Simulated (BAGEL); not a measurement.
# AlClOF (SMILES [O][Al]([F])[Cl]): ROHF/6-31G(d) (density fitting with qzvpp-jkfit, spherical functions)

Aim: the vertical doublet–quartet gap of AlClOF at ROHF/6-31G* (density fitting with qzvpp-jkfit, spherical functions), from 2 runs. 

The calculation is run with BAGEL 1.2.2.

1 further run of the same task is left out (it didn't finish).

## (1) The system as given

The species is AlClOF (4 atoms), meant as a doublet with charge 0. As SMILES, `[O][Al]([F])[Cl]`. The coordinates come from a PBE0-D4/def2-TZVP relaxation.

Bond lengths: O1–Al2 1.724 Å, Al2–F3 1.632 Å, Al2–Cl4 2.063 Å. Angles: O1–Al2–F3 118.6°, O1–Al2–Cl4 118.4°, F3–Al2–Cl4 122.9°.

## (2) A single-point energy at ROHF/6-31G(d) (density fitting with qzvpp-jkfit, spherical functions)

calc.json

```json
{ "bagel" : [

{
  "title" : "molecule",
  "basis" : "6-31gs.json",
  "df_basis" : "qzvpp-jkfit",
  "angstrom" : true,
  "geometry" : [
    { "atom" : "O", "xyz" : [    0.993300,    0.591700,    1.294800 ] },
    { "atom" : "Al", "xyz" : [    0.061900,   -0.095200,    0.016700 ] },
    { "atom" : "F", "xyz" : [    0.278100,   -1.671200,   -0.348900 ] },
    { "atom" : "Cl", "xyz" : [   -1.277700,    1.114400,   -0.982900 ] }
  ]
},
{
  "title" : "rohf",
  "nopen" : 1
},
{
  "title" : "print",
  "file" : "orbitals.molden",
  "orbitals" : true
}

]}
```

The basis set 6-31G* is read from a file made from the Basis Set Exchange's data (not shown).

Run with:

```bash
$ BAGEL_NUM_THREADS=1 BAGEL calc.json > calc.out
```

The program printed:

```text
* using 1 threads per process

  ===============================================================
  ===============================================================

  *** Geometry ***

  { "atom" : "O", "xyz" : [      1.877065,      1.118151,      2.446817 ] },
  { "atom" : "Al", "xyz" : [      0.116974,     -0.179902,      0.031558 ] },
  { "atom" : "F", "xyz" : [      0.525533,     -3.158110,     -0.659325 ] },
  { "atom" : "Cl", "xyz" : [     -2.414503,      2.105911,     -1.857412 ] },

  Number of auxiliary basis functions:      410

  Since a DF basis is specified, we compute 2- and 3-index integrals:
    o Being stored without compression. Storage requirement is 0.013 GB

  Number of basis functions:       64
  Number of electrons      :       47

    * METHOD: MOLECULE                             0.12

  *** Open-shell HF ***

  === Nuclear Repulsion ===
   186.7056535668

      * DIIS with orbital gradients will be used.

  === ROHF iteration (6-31gs.json) ===
      0       -875.15415422          0.07053624           0.06
      1       -874.58618813          0.11316426           0.06
      2       -874.35159413          0.10688346           0.06
      3       -875.75766969          0.02152284           0.06
      4       -875.82113609          0.00695473           0.06
      5       -875.82771619          0.00252785           0.06
      6       -875.82889663          0.00041556           0.06
      7       -875.82896087          0.00014548           0.06
      8       -875.82896740          0.00006029           0.06
      9       -875.82897004          0.00004656           0.06
     10       -875.82897199          0.00003899           0.06
     11       -875.82897505          0.00002475           0.06
     12       -875.82897655          0.00001109           0.06
     13       -875.82897689          0.00000380           0.06
     14       -875.82897698          0.00000189           0.06
     15       -875.82897699          0.00000075           0.06
     16       -875.82897699          0.00000024           0.06
     17       -875.82897699          0.00000014           0.06
     18       -875.82897699          0.00000008           0.06
     19       -875.82897699          0.00000006           0.06
     20       -875.82897699          0.00000005           0.06
     21       -875.82897699          0.00000002           0.06
     22       -875.82897699          0.00000001           0.06
    * SCF iteration converged.

    * S^2 (ROHF) is 0.7500

    * Permanent dipole moment:
           (    0.078302,     0.048303,     0.103865) a.u.

    * METHOD: ROHF                                 1.53

    * METHOD: PRINT                                0.01

  ===============================================================
```

Run time: 1.8 s. Hardware: 1 thread of Arm Neoverse V2, shared host; peak memory 0.083 GiB.

## (3) The quartet, same level

calc.json

```json
{ "bagel" : [

{
  "title" : "molecule",
  "basis" : "6-31gs.json",
  "df_basis" : "qzvpp-jkfit",
  "angstrom" : true,
  "geometry" : [
    { "atom" : "O", "xyz" : [       0.993300,       0.591700,       1.294800 ] },
    { "atom" : "Al", "xyz" : [       0.061900,      -0.095200,       0.016700 ] },
    { "atom" : "F", "xyz" : [       0.278100,      -1.671200,      -0.348900 ] },
    { "atom" : "Cl", "xyz" : [      -1.277700,       1.114400,      -0.982900 ] }
  ]
},

{ "title" : "rohf", "nopen" : 3 },

{ "title" : "print", "file" : "orbitals.molden", "orbitals" : true }

]}
```

The basis set 6-31G* is read from a file made from the Basis Set Exchange's data (not shown).

Run with:

```bash
$ BAGEL_NUM_THREADS=1 BAGEL calc.json > calc.out
```

The program printed:

```text
* using 1 threads per process

  ===============================================================
  ===============================================================

  *** Geometry ***

  { "atom" : "O", "xyz" : [      1.877065,      1.118151,      2.446817 ] },
  { "atom" : "Al", "xyz" : [      0.116974,     -0.179902,      0.031558 ] },
  { "atom" : "F", "xyz" : [      0.525533,     -3.158110,     -0.659325 ] },
  { "atom" : "Cl", "xyz" : [     -2.414503,      2.105911,     -1.857412 ] },

  Number of auxiliary basis functions:      410

  Since a DF basis is specified, we compute 2- and 3-index integrals:
    o Being stored without compression. Storage requirement is 0.013 GB

  Number of basis functions:       64
  Number of electrons      :       47

    * METHOD: MOLECULE                             0.12

  *** Open-shell HF ***

  === Nuclear Repulsion ===
   186.7056535668

      * DIIS with orbital gradients will be used.

  === ROHF iteration (6-31gs.json) ===
      0       -874.55739348          0.07459332           0.06
      1       -872.20692874          0.13895010           0.06
      2       -864.99971034          0.18977959           0.06
      3       -875.23325389          0.03934456           0.06
      4       -875.55458923          0.01396668           0.06
      5       -875.58495535          0.00577568           0.06
      6       -875.59397060          0.00163780           0.06
      7       -875.59503956          0.00073993           0.06
      8       -875.59555149          0.00051267           0.06
      9       -875.59584573          0.00039580           0.06
     10       -875.59604607          0.00032453           0.06
     11       -875.59627987          0.00023931           0.06
     12       -875.59641840          0.00015081           0.06
     13       -875.59648442          0.00007261           0.06
     14       -875.59649325          0.00003611           0.06
     15       -875.59649392          0.00001402           0.06
     16       -875.59649324          0.00000671           0.06
     17       -875.59649326          0.00000272           0.06
     18       -875.59649334          0.00000137           0.06
     19       -875.59649344          0.00000112           0.06
     20       -875.59649345          0.00000098           0.06
     21       -875.59649346          0.00000069           0.06
     22       -875.59649347          0.00000042           0.06
     23       -875.59649347          0.00000023           0.06
     24       -875.59649346          0.00000012           0.06
     25       -875.59649346          0.00000007           0.06
     26       -875.59649345          0.00000006           0.06
     27       -875.59649345          0.00000005           0.06
     28       -875.59649345          0.00000005           0.06
     29       -875.59649345          0.00000005           0.06
     30       -875.59649346          0.00000005           0.06
     31       -875.59649346          0.00000004           0.06
     32       -875.59649346          0.00000004           0.06
     33       -875.59649346          0.00000004           0.06
     34       -875.59649346          0.00000004           0.06
     35       -875.59649346          0.00000003           0.06
     36       -875.59649346          0.00000003           0.06
     37       -875.59649346          0.00000003           0.06
     38       -875.59649345          0.00000002           0.06
     39       -875.59649345          0.00000002           0.06
     40       -875.59649346          0.00000001           0.06
     41       -875.59649346          0.00000001           0.06
    * SCF iteration converged.

    * S^2 (ROHF) is 3.7500

    * Permanent dipole moment:
           (   -0.888717,    -0.526781,    -1.172270) a.u.

    * METHOD: ROHF                                 2.68

    * METHOD: PRINT                                0.01

  ===============================================================
```

Wall time 3 s (1 thread of Arm Neoverse V2, shared host); peak memory 0.083 GiB.

## (4) Results

At ROHF/6-31G* (density fitting with qzvpp-jkfit, spherical functions):

```
                                        quantity          value
                           doublet: total energy  -875.82898 Eh
                          doublet: dipole moment         0.35 D
                                   doublet: ⟨S²⟩          0.750
                           quartet: total energy  -875.59649 Eh
                          quartet: dipole moment         3.97 D
                                   quartet: ⟨S²⟩          3.750
vertical energy of the quartet above the doublet       6.326 eV
```

What this shows: At this shape the quartet lies 6.33 eV (610 kJ/mol) above the doublet.
